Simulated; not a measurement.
# B3Ir2: from a guess to a relaxed structure, part 2 of 3

Where does this trial cell of B3Ir2 go when cell and atoms are let free?

DFT PBE, scalar-relativistic, plane waves, PAW.

## Step 3: A loose first relaxation

input.yaml reads:

```yaml
crystal:
  lattice:
    - [2.98030426, 0.0, 0.0]
    - [-1.49015213, 2.5810192, 0.0]
    - [0.0, 0.0, 6.78922541]
  atoms:
    - { symbol: B, position: [0.0, 0.0, 0.8338108] }
    - { symbol: B, position: [0.0, 0.0, 0.1661892] }
    - { symbol: B, position: [0.0, 0.0, 0.5] }
    - { symbol: Ir, position: [0.33333333, 0.66666667, 0.14060602] }
    - { symbol: Ir, position: [0.33333333, 0.66666667, 0.85939398] }
basis:
  ecutwfc: 420
kpoints:
  mp_grid: { grid: [6, 6, 4] }
hamiltonian:
  xc: pbe
scf:
  occupations: { method: gaussian, width: 0.1 }
  lower_state_search: "off"
output:
  forces: true
  stress: true
  eigenvalues: true
relax:
  adjacent_minimum: "off"
  f_tol: 0.04
  max_steps: 70
  cell: { stress_tol: 0.4 }
```

Command:

```bash
> dft run input.yaml --threads 1 --pin off --max-ram 2560MiB --backend cpu --events-out ev --progress --plain --runs-dir out
```

Output:

```text
Warning: RAYON_NUM_THREADS=1 ignored (pool sized by the plan → 1); use --threads N
Engine: dft, x86_64-unknown-linux-gnu
Pseudopotentials: kind: paw
Pseudopotential: B, paw, valence charge 3, recommended cutoff 420 eV (normal), B.paw
Pseudopotential: Ir, paw, valence charge 17, recommended cutoff 420 eV (normal), Ir.paw
Functional definition: PBE
  parameter kappa = 0.804
  parameter beta = 0.06672455060314922
  exchange = pbe_x(kappa = kappa, mu = beta*pi^2/3)
  correlation = pbe_c(beta = beta)
Crystal: 5 atoms, lattice volume = 52.224 Å³
Basis set: ecut = 420 eV, 1007 PW (Γ), exchange–correlation on 40×40×96 points (8 copies of the dense FFT grid, shifted against one another)
Bands: 27, of which v1, the nominal top of the filled ones, is band 22 counted from 1 (21 counted from 0)
Symmetry: 12 space group operations
Space group: P-6m2 (ITA 187), of the structure as read, at distance tolerance 3.7e-5 Å
k-points: 21 of 144 (time reversal used)
Non-local potential: B, projectors of the file, l = 0: 2, l = 1: 2, l = 2: 1
Non-local potential: Ir, projectors of the file, l = 0: 3, l = 1: 2, l = 2: 2, l = 3: 1
PAW form: soft (Blöchl's): semilocal exchange-correlation on the pseudo side does not see the compensation charge
PAW one-centre angular grid: B, 110 points (default); XC on 64 Gauss nodes
PAW one-centre angular grid: Ir, 590 points (default); XC on 64 Gauss nodes
Initial density: superposition of atomic densities (neutral atoms: chi_scale 0, normalization atom), corrected by the library's trained network
Initial wavefunctions: pseudopotential atomic-orbital guess
Functional: x = pbe(κ = 0.804, μ = 0.2195149727645171), c = pbe(β = 0.06672455060314922)
SCF iter   1: F=—  HF=-24318.591786 eV  |F-HF|=—  |Δ(HF+E_count)|=         —  Δρ=1.62e-2  dr2=8.29e-2  ethr=1.77e-3  ⟨swp⟩=5.9  Hψ=2503  notcnv=0
preconditioner: auto → Kerker (q_TF=auto, 2.641 Å⁻¹)  [metal: Δε(μ)=0.033 eV  Ē_g=9.647 eV  σ=0.100 eV  W_gap=0.18  n_scr=22 (ndim 8)  ℏωp=26.7 eV  f_vac=0.000  D(μ)=2.04/eV (n_scr^D=22)]
SCF iter   2: F=—  HF=-24318.596658 eV  |F-HF|=—  |Δ(HF+E_count)|=   4.87e-3  Δρ=7.66e-3  dr2=1.44e-2  ethr=1.93e-4  ⟨swp⟩=1.2  Hψ=795  notcnv=0
SCF iter   3: F=—  HF=-24318.593064 eV  |F-HF|=—  |Δ(HF+E_count)|=   3.59e-3  Δρ=1.65e-3  dr2=7.62e-4  ethr=3.34e-5  ⟨swp⟩=2.4  Hψ=904  notcnv=0
SCF iter   4: F=—  HF=-24318.593072 eV  |F-HF|=—  |Δ(HF+E_count)|=   7.54e-6  Δρ=3.73e-4  dr2=6.35e-5  ethr=1.77e-6  ⟨swp⟩=2.6  Hψ=907  notcnv=0
SCF iter   5: F=—  HF=-24318.593076 eV  |F-HF|=—  |Δ(HF+E_count)|=   4.09e-6  Δρ=7.99e-5  dr2=3.36e-6  ethr=1.48e-7  ⟨swp⟩=2.0  Hψ=777  notcnv=0
SCF iter   6: F=—  HF=-24318.593077 eV  |F-HF|=—  |Δ(HF+E_count)|=   8.75e-7  Δρ=1.86e-5  dr2=2.27e-7  ethr=7.81e-9  ⟨swp⟩=2.0  Hψ=814  notcnv=0
SCF iter   7: F=-24318.593077 eV  HF=-24318.593077 eV  |F-HF|=6.54e-9  |Δ(HF+E_count)|=   3.52e-8  Δρ=4.94e-6  dr2=1.70e-8  ethr=2.33e-10  ⟨swp⟩=7.8  Hψ=2276  notcnv=0
SCF 1 converged in 7 iterations: F = -24318.593077 eV  dr2 = 1.70e-8
relax step   1: F+E_penalty+E_count = -24318.59307688 eV  Δ(F+E_penalty+E_count) = +0.000e0 eV  max|allowed force component| = 2.989e1 eV/Å  Δτ_max = 0.0000 Å  P = +183.086 GPa  Ω = 52.224 Å³  (7 SCF iters, dr2 threshold 1.00e-7 eV, accepted)
Crystal: 5 atoms, lattice volume = 57.896 Å³
Basis set: ecut = 420 eV, 1115 PW (Γ), exchange–correlation on 40×40×96 points (8 copies of the dense FFT grid, shifted against one another)
Initial density: handed on by an earlier stage of this run
Initial wavefunctions: those handed on with the density
iter 1 solved again at ethr=1.90e-3 eV; its pass at ethr=3.10e-3 eV (dr2=8.17e-1 eV) is discarded
SCF iter   1: F=—  HF=-24328.969921 eV  |F-HF|=—  |Δ(HF+E_count)|=         —  Δρ=3.84e-2  dr2=8.26e-1  ethr=1.90e-3  ⟨swp⟩=1.0  Hψ=3142  notcnv=0
preconditioner: auto → Kerker (q_TF=auto, 2.596 Å⁻¹)  [metal: Δε(μ)=0.089 eV  Ē_g=8.269 eV  σ=0.100 eV  W_gap=0.47  n_scr=22 (ndim 8)  ℏωp=25.4 eV  f_vac=0.000  D(μ)=2.49/eV (n_scr^D=24)]
SCF iter   2: F=—  HF=-24328.842010 eV  |F-HF|=—  |Δ(HF+E_count)|=   1.28e-1  Δρ=2.06e-2  dr2=2.55e-1  ethr=1.90e-3  ⟨swp⟩=2.9  Hψ=917  notcnv=0
SCF iter   3: F=—  HF=-24328.801157 eV  |F-HF|=—  |Δ(HF+E_count)|=   4.09e-2  Δρ=5.90e-3  dr2=3.87e-2  ethr=5.94e-4  ⟨swp⟩=2.1  Hψ=903  notcnv=0  defer=3
SCF iter   4: F=—  HF=-24328.796915 eV  |F-HF|=—  |Δ(HF+E_count)|=   4.24e-3  Δρ=1.98e-3  dr2=3.37e-3  ethr=9.01e-5  ⟨swp⟩=1.3  Hψ=724  notcnv=0  defer=3
SCF iter   5: F=—  HF=-24328.796916 eV  |F-HF|=—  |Δ(HF+E_count)|=   8.28e-7  Δρ=4.99e-4  dr2=4.08e-4  ethr=7.83e-6  ⟨swp⟩=1.9  Hψ=802  notcnv=0  defer=3
SCF iter   6: F=—  HF=-24328.796941 eV  |F-HF|=—  |Δ(HF+E_count)|=   2.49e-5  Δρ=1.31e-4  dr2=1.66e-5  ethr=9.48e-7  ⟨swp⟩=2.0  Hψ=748  notcnv=0  defer=3
SCF iter   7: F=—  HF=-24328.796943 eV  |F-HF|=—  |Δ(HF+E_count)|=   2.27e-6  Δρ=3.26e-5  dr2=1.57e-6  ethr=3.86e-8  ⟨swp⟩=2.2  Hψ=766  notcnv=0  defer=3
SCF iter   8: F=-24328.796943 eV  HF=-24328.796943 eV  |F-HF|=1.27e-8  |Δ(HF+E_count)|=  3.75e-10  Δρ=8.61e-6  dr2=6.96e-8  ethr=1.16e-9  ⟨swp⟩=7.0  Hψ=2365  notcnv=0
SCF 2 converged in 8 iterations: F = -24328.796943 eV  dr2 = 6.96e-8
relax step   2: F+E_penalty+E_count = -24328.79694342 eV  Δ(F+E_penalty+E_count) = -1.020e1 eV  max|allowed force component| = 4.217e0 eV/Å  Δτ_max = 0.1949 Å  P = +74.933 GPa  Ω = 57.896 Å³  energy of the carried Pulay correction = -6.964e-3 eV  (8 SCF iters, dr2 threshold 5.00e-7 eV, accepted)
Crystal: 5 atoms, lattice volume = 61.923 Å³
Basis set: ecut = 420 eV, 1247 PW (Γ), exchange–correlation on 40×40×96 points (8 copies of the dense FFT grid, shifted against one another)
iter 1 solved again at ethr=7.21e-4 eV; its pass at ethr=3.10e-3 eV (dr2=3.10e-1 eV) is discarded
SCF iter   1: F=—  HF=-24332.152311 eV  |F-HF|=—  |Δ(HF+E_count)|=         —  Δρ=2.16e-2  dr2=3.14e-1  ethr=7.21e-4  ⟨swp⟩=1.0  Hψ=3246  notcnv=0
preconditioner: auto → Kerker (q_TF=auto, 2.567 Å⁻¹)  [metal: Δε(μ)=0.087 eV  Ē_g=7.628 eV  σ=0.100 eV  W_gap=0.45  n_scr=22 (ndim 8)  ℏωp=24.5 eV  f_vac=0.000  D(μ)=1.63/eV (n_scr^D=4)]
SCF iter   2: F=—  HF=-24332.093935 eV  |F-HF|=—  |Δ(HF+E_count)|=   5.84e-2  Δρ=1.17e-2  dr2=8.99e-2  ethr=7.21e-4  ⟨swp⟩=2.0  Hψ=639  notcnv=0
preconditioner: auto → Resta (q_TF=auto, 2.567 Å⁻¹)  ε∞=11.3  [insulator: Δε(μ)=0.115 eV  Ē_g=7.638 eV  σ=0.100 eV  W_gap=0.58  n_scr=22 (ndim 8)  ℏωp=24.5 eV  f_vac=0.000  D(μ)=1.56/eV (n_scr^D=4)  ε∞_Penn≈11.3]
SCF iter   3: F=—  HF=-24332.067963 eV  |F-HF|=—  |Δ(HF+E_count)|=   2.60e-2  Δρ=1.75e-3  dr2=2.48e-3  ethr=2.09e-4  ⟨swp⟩=2.0  Hψ=945  notcnv=0
SCF iter   4: F=—  HF=-24332.067647 eV  |F-HF|=—  |Δ(HF+E_count)|=   3.15e-4  Δρ=4.87e-4  dr2=1.71e-4  ethr=5.76e-6  ⟨swp⟩=2.1  Hψ=822  notcnv=0
SCF iter   5: F=—  HF=-24332.067718 eV  |F-HF|=—  |Δ(HF+E_count)|=   7.08e-5  Δρ=1.25e-4  dr2=8.90e-6  ethr=3.97e-7  ⟨swp⟩=2.7  Hψ=849  notcnv=0
SCF iter   6: F=-24332.067725 eV  HF=-24332.067725 eV  |F-HF|=1.39e-7  |Δ(HF+E_count)|=   6.51e-6  Δρ=2.05e-5  dr2=1.80e-7  ethr=1.16e-9  ⟨swp⟩=4.1  Hψ=2634  notcnv=0
SCF 3 converged in 6 iterations: F = -24332.067725 eV  dr2 = 1.80e-7
relax step   3: F+E_penalty+E_count = -24332.06772466 eV  Δ(F+E_penalty+E_count) = -3.271e0 eV  max|allowed force component| = 3.778e0 eV/Å  Δτ_max = 0.0747 Å  P = +32.845 GPa  Ω = 61.923 Å³  energy of the carried Pulay correction = -1.149e-2 eV  (6 SCF iters, dr2 threshold 5.00e-7 eV, accepted)
[... from here on, the SCF cycles and remarks between the steps are left out ...]
relax step   4: F+E_penalty+E_count = -24334.27232531 eV  Δ(F+E_penalty+E_count) = -2.205e0 eV  max|allowed force component| = 3.760e0 eV/Å  Δτ_max = 0.1162 Å  P = +6.665 GPa  Ω = 63.287 Å³  energy of the carried Pulay correction = -1.295e-2 eV  (7 SCF iters, dr2 threshold 5.00e-7 eV, accepted)
relax step   5: F+E_penalty+E_count = -24335.61480166 eV  Δ(F+E_penalty+E_count) = -1.342e0 eV  max|allowed force component| = 3.000e0 eV/Å  Δτ_max = 0.1090 Å  P = -3.789 GPa  Ω = 62.192 Å³  energy of the carried Pulay correction = -1.178e-2 eV  (6 SCF iters, dr2 threshold 5.00e-7 eV, accepted)
relax step   6: F+E_penalty+E_count = -24336.53732038 eV  Δ(F+E_penalty+E_count) = -9.225e-1 eV  max|allowed force component| = 2.277e0 eV/Å  Δτ_max = 0.1015 Å  P = -5.420 GPa  Ω = 59.911 Å³  energy of the carried Pulay correction = -9.270e-3 eV  (6 SCF iters, dr2 threshold 5.00e-7 eV, accepted)
relax step   7: F+E_penalty+E_count = -24337.07825314 eV  Δ(F+E_penalty+E_count) = -5.409e-1 eV  max|allowed force component| = 1.116e0 eV/Å  Δτ_max = 0.1119 Å  P = -1.919 GPa  Ω = 57.289 Å³  energy of the carried Pulay correction = -6.254e-3 eV  (6 SCF iters, dr2 threshold 5.00e-7 eV, accepted)
relax step   8: F+E_penalty+E_count = -24337.20984303 eV  Δ(F+E_penalty+E_count) = -1.316e-1 eV  max|allowed force component| = 5.381e-1 eV/Å  Δτ_max = 0.0696 Å  P = +2.585 GPa  Ω = 55.906 Å³  energy of the carried Pulay correction = -4.604e-3 eV  (6 SCF iters, dr2 threshold 5.00e-7 eV, accepted)
relax step   9: F+E_penalty+E_count = -24337.23729008 eV  Δ(F+E_penalty+E_count) = -2.745e-2 eV  max|allowed force component| = 4.033e-1 eV/Å  Δτ_max = 0.0495 Å  P = -0.260 GPa  Ω = 56.223 Å³  energy of the carried Pulay correction = -4.986e-3 eV  (6 SCF iters, dr2 threshold 5.00e-7 eV, accepted)
relax step  10: F+E_penalty+E_count = -24337.24459145 eV  Δ(F+E_penalty+E_count) = -7.301e-3 eV  max|allowed force component| = 1.116e-1 eV/Å  Δτ_max = 0.0276 Å  P = +0.427 GPa  Ω = 55.982 Å³  energy of the carried Pulay correction = -4.696e-3 eV  (6 SCF iters, dr2 threshold 5.00e-7 eV, accepted)
relax step  11: F+E_penalty+E_count = -24337.24713504 eV  Δ(F+E_penalty+E_count) = -2.544e-3 eV  max|allowed force component| = 6.008e-2 eV/Å  Δτ_max = 0.0062 Å  P = -0.119 GPa  Ω = 56.124 Å³  energy of the carried Pulay correction = -4.867e-3 eV  (6 SCF iters, dr2 threshold 5.00e-7 eV, accepted)
relax step  12: F+E_penalty+E_count = -24337.24761183 eV  Δ(F+E_penalty+E_count) = -4.768e-4 eV  max|allowed force component| = 2.771e-3 eV/Å  Δτ_max = 0.0036 Å  P = +0.004 GPa  Ω = 56.081 Å³  energy of the carried Pulay correction = -4.814e-3 eV  (6 SCF iters, dr2 threshold 5.00e-7 eV, accepted)
relax step  13: F+E_penalty+E_count = -24337.32350838 eV  Δ(F+E_penalty+E_count) = -7.590e-2 eV  max|allowed force component| = 1.412e-2 eV/Å  Δτ_max = 0.0000 Å  P = +1.911 GPa  Ω = 56.081 Å³  stress off target by 2.83e0 GPa  SCF on the basis re-selected at this cell (its energy is not comparable with the rows above)  (6 SCF iters)
relax step  14: F+E_penalty+E_count = -24337.32961773 eV  Δ(F+E_penalty+E_count) = -6.109e-3 eV  max|allowed force component| = 2.351e-2 eV/Å  Δτ_max = 0.0121 Å  P = +0.373 GPa  Ω = 56.498 Å³  energy of the carried Pulay correction = -4.797e-4 eV  (6 SCF iters, dr2 threshold 5.00e-7 eV, accepted)
relax step  15: F+E_penalty+E_count = -24337.32987551 eV  Δ(F+E_penalty+E_count) = -2.578e-4 eV  max|allowed force component| = 8.675e-3 eV/Å  Δτ_max = 0.0053 Å  P = +0.008 GPa  Ω = 56.613 Å³  energy of the carried Pulay correction = -6.168e-4 eV  (6 SCF iters, dr2 threshold 5.00e-7 eV, accepted)
iter 1 solved again at ethr=1.23e-7 eV; its pass at ethr=3.10e-3 eV (dr2=5.29e-5 eV) is discarded
SCF iter   1: F=—  HF=-24337.330467 eV  |F-HF|=—  |Δ(HF+E_count)|=         —  Δρ=4.95e-5  dr2=1.33e-7  ethr=1.23e-7  ⟨swp⟩=3.9  Hψ=3832  notcnv=0
preconditioner: auto → Kerker (q_TF=auto, 2.606 Å⁻¹)  [metal: Δε(μ)=0.052 eV  Ē_g=8.027 eV  σ=0.100 eV  W_gap=0.29  n_scr=22 (ndim 8)  ℏωp=25.6 eV  f_vac=0.000  D(μ)=3.81/eV (n_scr^D=36)]
SCF iter   2: F=—  HF=-24337.330488 eV  |F-HF|=—  |Δ(HF+E_count)|=   2.04e-5  Δρ=2.58e-5  dr2=3.26e-8  ethr=3.09e-10  ⟨swp⟩=2.2  Hψ=1009  notcnv=0
iter 3 did not close the SCF: its close was put off for the readings that it lacked (scf_convergence_deferred on its scf_iter line)
SCF iter   3: F=-24337.330489 eV  HF=-24337.330489 eV  |F-HF|=1.81e-9  |Δ(HF+E_count)|=   9.99e-7  Δρ=1.67e-6  dr2=3.61e-10  ethr=7.58e-11  ⟨swp⟩=2.0  Hψ=998  notcnv=0
iter 4 did not close the SCF: its close was put off for the readings that it lacked (scf_convergence_deferred on its scf_iter line)
SCF iter   4: F=-24337.330489 eV  HF=-24337.330489 eV  |F-HF|=1.82e-11  |Δ(HF+E_count)|=   1.85e-9  Δρ=2.96e-7  dr2=4.72e-11  ethr=1.00e-12  ⟨swp⟩=2.5  Hψ=835  notcnv=0
iter 5 did not close the SCF: its close was put off for the readings that it lacked (scf_convergence_deferred on its scf_iter line)
SCF iter   5: F=-24337.330489 eV  HF=-24337.330489 eV  |F-HF|=7.28e-12  |Δ(HF+E_count)|=  1.46e-11  Δρ=8.05e-8  dr2=6.16e-12  ethr=1.00e-12  ⟨swp⟩=1.0  Hψ=567  notcnv=0
iter 6 did not close the SCF: its close was put off for the readings that it lacked (scf_convergence_deferred on its scf_iter line)
SCF iter   6: F=-24337.330489 eV  HF=-24337.330489 eV  |F-HF|=7.28e-12  |Δ(HF+E_count)|=  3.64e-12  Δρ=1.68e-8  dr2=1.78e-13  ethr=1.00e-12  ⟨swp⟩=1.0  Hψ=567  notcnv=0
SCF iter   7: F=-24337.330489 eV  HF=-24337.330489 eV  |F-HF|=3.64e-12  |Δ(HF+E_count)|=  3.64e-12  Δρ=2.23e-9  dr2=3.31e-15  ethr=1.00e-12  ⟨swp⟩=1.0  Hψ=1231  notcnv=0
SCF 16 converged in 7 iterations: F = -24337.330489 eV  dr2 = 3.31e-15
relax step  16: F+E_penalty+E_count = -24337.33048867 eV  Δ(F+E_penalty+E_count) = -6.132e-4 eV  max|allowed force component| = 8.600e-3 eV/Å  Δτ_max = 0.0000 Å  P = +0.000 GPa  Ω = 56.613 Å³  stress off target by 8.31e-3 GPa  SCF on the basis re-selected at this cell (its energy is not comparable with the rows above)  (7 SCF iters)
basis re-selected at this cell: Δ(F+E_penalty+E_count) = -6.132e-4 eV, ΔP = -0.008 GPa vs the last step (what re-selecting the basis moved, of the pressure what is left beyond the Pulay correction that the steps carried, after the strain that the cell walked since its last selection, with what the two solves' SCF thresholds leave and, on support functions, any second-order correction that the steps lacked; it is no measure of the basis error at this ecutwfc). This SCF's stress stands 8.31e-3 GPa from its target on what of the cell is left free (relax.cell.stress_tol is 4.00e-1 GPa) and its largest allowed force component is 8.60e-3 eV/Å (relax.f_tol is 4.00e-2 eV/Å): within both
SCF converged after 7 iterations
Free energy (F): -24337.330489 eV
Harris-Foulkes:  -24337.330489 eV  (|F-HF|=3.64e-12)
Internal energy: -24337.311458 eV  (E = F + TS)
E sigma→0 (E₀):  -24337.320974 eV
Entropy (-TS):   -0.019030 eV (-3.806 meV/atom)
Fermi energy:    16.405997 eV
--- Per-component energies (eV) ---
  E_band       = -402.105838
  E_kinetic    = 1388.585780
  E_local      = -3400.374235  (includes V_loc(G=0)·N_el)
  E_nonlocal   = 181.665833
  E_hartree    = 1306.691707
  E_xc         = -630.597459
  E_vxc        = -712.323351  (∫ρ·V_xc dr)
  E_paw        = -18683.343308  (= ΣΔE_a)
  E_vpaw       = -473.043404  (= ΣTr[D̂ρ^β])
  E_aug_tail   = 0.000122  (compensation charges beyond the density's cutoff)
  E_ewald      = -4499.939900
  E_smearing   = -0.019030  (= −TS)
  E_closure    = -0.000000  (closes the sum)
  Σ components = -24337.330489   (vs F -24337.330489, Δ=0.00e0)
--- Forces (eV/Å), atoms counted from 1 ---
  atom   1  B      0.00000000     0.00000000    -0.00046393
  atom   2  B      0.00000000     0.00000000     0.00046393
  atom   3  B     -0.00000000    -0.00000000     0.00000000
  atom   4  Ir     0.00000000     0.00000000     0.00860005
  atom   5  Ir     0.00000000     0.00000000    -0.00860005
  max |Σ_I F_I| component: 2.50e-16 eV/Å
--- Stress (GPa, compression-positive) ---
        0.004591      -0.000000      -0.000000
       -0.000000       0.004591       0.000000
       -0.000000       0.000000      -0.008307
  P = ⅓ Tr σ = 0.0003 GPa (0.003 kbar)
--- Band table (eV; the first three rows and the last of 21) ---
  k-point 0: bands = ["-76.3713", "-76.3493", "-33.4420", "-33.3343", "-33.3343", "-33.2940", "-33.2940", "-33.0308", "3.2276", "6.1840", "8.3452", "9.9191", "9.9191", "10.3305", "11.3385", "11.3385", "11.8971", "11.8971", "15.0691", "15.0691", "17.8541", "19.8065", "19.8776", "19.8776", "20.1165", "20.9623", "20.9945"]
  k-point 1: bands = ["-76.3686", "-76.3520", "-33.3896", "-33.3292", "-33.3292", "-33.2992", "-33.2992", "-33.0855", "3.5004", "5.4211", "9.0850", "10.0763", "10.0763", "10.6781", "11.0209", "11.0209", "12.2799", "12.2799", "14.4977", "14.4977", "16.5980", "18.5525", "20.1856", "20.1856", "20.8098", "21.1525", "21.4611"]
  k-point 2: bands = ["-76.3646", "-76.3560", "-33.3209", "-33.3209", "-33.3075", "-33.3075", "-33.3021", "-33.1753", "4.0952", "4.5085", "9.6708", "10.4973", "10.4973", "10.4976", "10.4976", "11.1508", "12.8391", "12.8391", "13.7343", "13.7343", "15.5142", "17.6794", "20.4799", "20.4799", "21.0505", "21.2419", "22.0113"]
  k-point 20: bands = ["-76.3634", "-76.3547", "-33.3562", "-33.3526", "-33.3424", "-33.3387", "-33.2966", "-33.1701", "6.0387", "6.4500", "9.9649", "10.5153", "10.8494", "10.8597", "11.3329", "11.5778", "12.5804", "12.9773", "13.0099", "13.3632", "14.5558", "16.3477", "16.3771", "16.6756", "16.8773", "21.2240", "21.7698"]
--- Relaxed structure (14 steps of the walk, 14 accepted, 2 SCFs on fresh bases) ---
  F+E_penalty+E_count = -24337.33048867 eV   max|allowed force component| = 8.600e-3 eV/Å   (the final SCF, on the basis selected at the relaxed cell)
  cell:  # Å, volume = 56.6131 Å³
    - [3.4588107295127526, 1.637969424030916e-33, -4.09492356007729e-34]
    - [-1.7294053647563763, 2.99541795864023, -1.6523753862138196e-18]
    - [0.0, -4.346480242602817e-18, 5.464275170323499]
  atoms:
    - { symbol: B, position: [7.484690519444927e-18, 4.457532804514147e-17, 0.837229678506999] }
    - { symbol: B, position: [7.318283500668757e-18, 4.4242514007589126e-17, 0.16277032149300114] }
    - { symbol: B, position: [7.401487010056841e-18, 4.440892102636529e-17, 0.5000000000000001] }
    - { symbol: Ir, position: [0.33333333333333337, 0.6666666666666667, 0.25738124754648967] }
    - { symbol: Ir, position: [0.33333333333333337, 0.6666666666666667, 0.7426187524535105] }
```

Wall time 25 s (1 thread of Intel Xeon 6975P-C (Granite Rapids), shared host); peak memory 0.4 GiB.

The steps of the relaxation:

| step | E - E(step 1) (eV/cell) | largest force component (eV/Å) | pressure (GPa) | volume (Å³) |
| --- | --- | --- | --- | --- |
| 1 | 0.0000 | 29.8889 | 183.09 | 52.22 |
| 2 | -10.2039 | 4.2167 | 74.93 | 57.90 |
| 3 | -13.4746 | 3.7782 | 32.85 | 61.92 |
| 4 | -15.6792 | 3.7600 | 6.66 | 63.29 |
| 5 | -17.0217 | 2.9999 | -3.79 | 62.19 |
| 6 | -17.9442 | 2.2773 | -5.42 | 59.91 |
| 7 | -18.4852 | 1.1159 | -1.92 | 57.29 |
| 8 | -18.6168 | 0.5381 | 2.59 | 55.91 |
| 9 | -18.6442 | 0.4033 | -0.26 | 56.22 |
| 10 | -18.6515 | 0.1116 | 0.43 | 55.98 |
| 11 | -18.6541 | 0.0601 | -0.12 | 56.12 |
| 12 | -18.6545 | 0.0028 | 0.00 | 56.08 |
| 13 | -18.7304 | 0.0141 | 1.91 | 56.08 |
| 14 | -18.7365 | 0.0235 | 0.37 | 56.50 |
| 15 | -18.7368 | 0.0087 | 0.01 | 56.61 |
| 16 | -18.7374 | 0.0086 | 0.00 | 56.61 |

Step 1 is the start. Steps 13, 16 each repeat the geometry before them on a plane-wave basis chosen anew, so the energy can jump there without any move.

|  | before | after | change |
| --- | --- | --- | --- |
| a (Å) | 2.980 | 3.459 | +16.1 % |
| b (Å) | 2.980 | 3.459 | +16.1 % |
| c (Å) | 6.789 | 5.464 | -19.5 % |
| volume (Å³/atom) | 10.44 | 11.32 | +8.4 % |
| shortest distance (Å) | 1.729 | 1.779 | +2.9 % |
| space group (0.01 Å) | P-6m2 | P-6m2 | same |

The run keeps the 12 symmetry operations of the start, so it could not have lowered the symmetry.

## Step 4: Spin check on a coarse mesh

input.yaml reads:

```yaml
crystal:
  lattice:
    - [3.4588107295, 0.0, 0.0]
    - [-1.7294053648, 2.9954179586, 0.0]
    - [0.0, 0.0, 5.4642751703]
  atoms:
    - { symbol: B, position: [0.0, 0.0, 0.8372296785] }
    - { symbol: B, position: [0.0, 0.0, 0.1627703215] }
    - { symbol: B, position: [0.0, 0.0, 0.5] }
    - { symbol: Ir, position: [0.3333333333, 0.6666666667, 0.2573812475], spin: 1.0 }
    - { symbol: Ir, position: [0.3333333333, 0.6666666667, 0.7426187525], spin: 1.0 }
basis:
  ecutwfc: 420
kpoints:
  mp_grid: { grid: [6, 6, 4] }
hamiltonian:
  xc: pbe
scf:
  occupations: { method: gaussian, width: 0.1 }
  lower_state_search: "off"
output:
  forces: true
  stress: true
  eigenvalues: true
  populations: true
magnetization:
  spin_polarized: true
```

Command:

```bash
> dft run input.yaml --threads 1 --pin off --max-ram 2560MiB --backend cpu --events-out ev --progress --plain --runs-dir out
```

Output, cut to the lines that bear on the results:

```text
[...]
SCF converged after 16 iterations
Magnetization: 0.0000 μB (21.5000 up, 21.5000 down)
Absolute magnetization: 0.0000 μB (∫|ρ↑−ρ↓|, with the PAW one-centre terms)
Spin contamination: 0.0000 ħ² per cell (⟨S²⟩ above its minimum at these occupations)
[...]
        0.000000       0.004583       0.000000
        0.000000       0.000000      -0.008300
  P = ⅓ Tr σ = 0.0003 GPa (0.003 kbar)
--- Band table (eV; the first three rows and the last of 42) ---
[...]
--- Löwdin populations: 5 sites ---
  site symbol       q [e]    m [muB]
     0      B      3.4958     0.0000
     1      B      3.4958     0.0000
     2      B      3.4181    -0.0000
     3     Ir     16.1832     0.0000
     4     Ir     16.1832     0.0000
  spilling = 0.005205 (of n_electrons = 43.000000)
```

It took 5.4 s on 1 thread of Intel Xeon 6975P-C (Granite Rapids), shared host; peak memory 0.41 GiB.

By site:

| atom | Löwdin electrons |
| --- | --- |
| B1 | 3.50 |
| B2 | 3.50 |
| B3 | 3.42 |
| Ir4 | 16.18 |
| Ir5 | 16.18 |

The Löwdin counts miss 0.22 of the 43 electrons, which the atomic orbitals do not span, so they are no charges.

The same cell is solved with trial moments on Ir. The largest site moment that stays is 0.00 μB and the cell's total 0.00 μB. The workflow keeps spin only above 0.25 μB on a site, so the next run goes without spin.

[end of part 2 of 3]
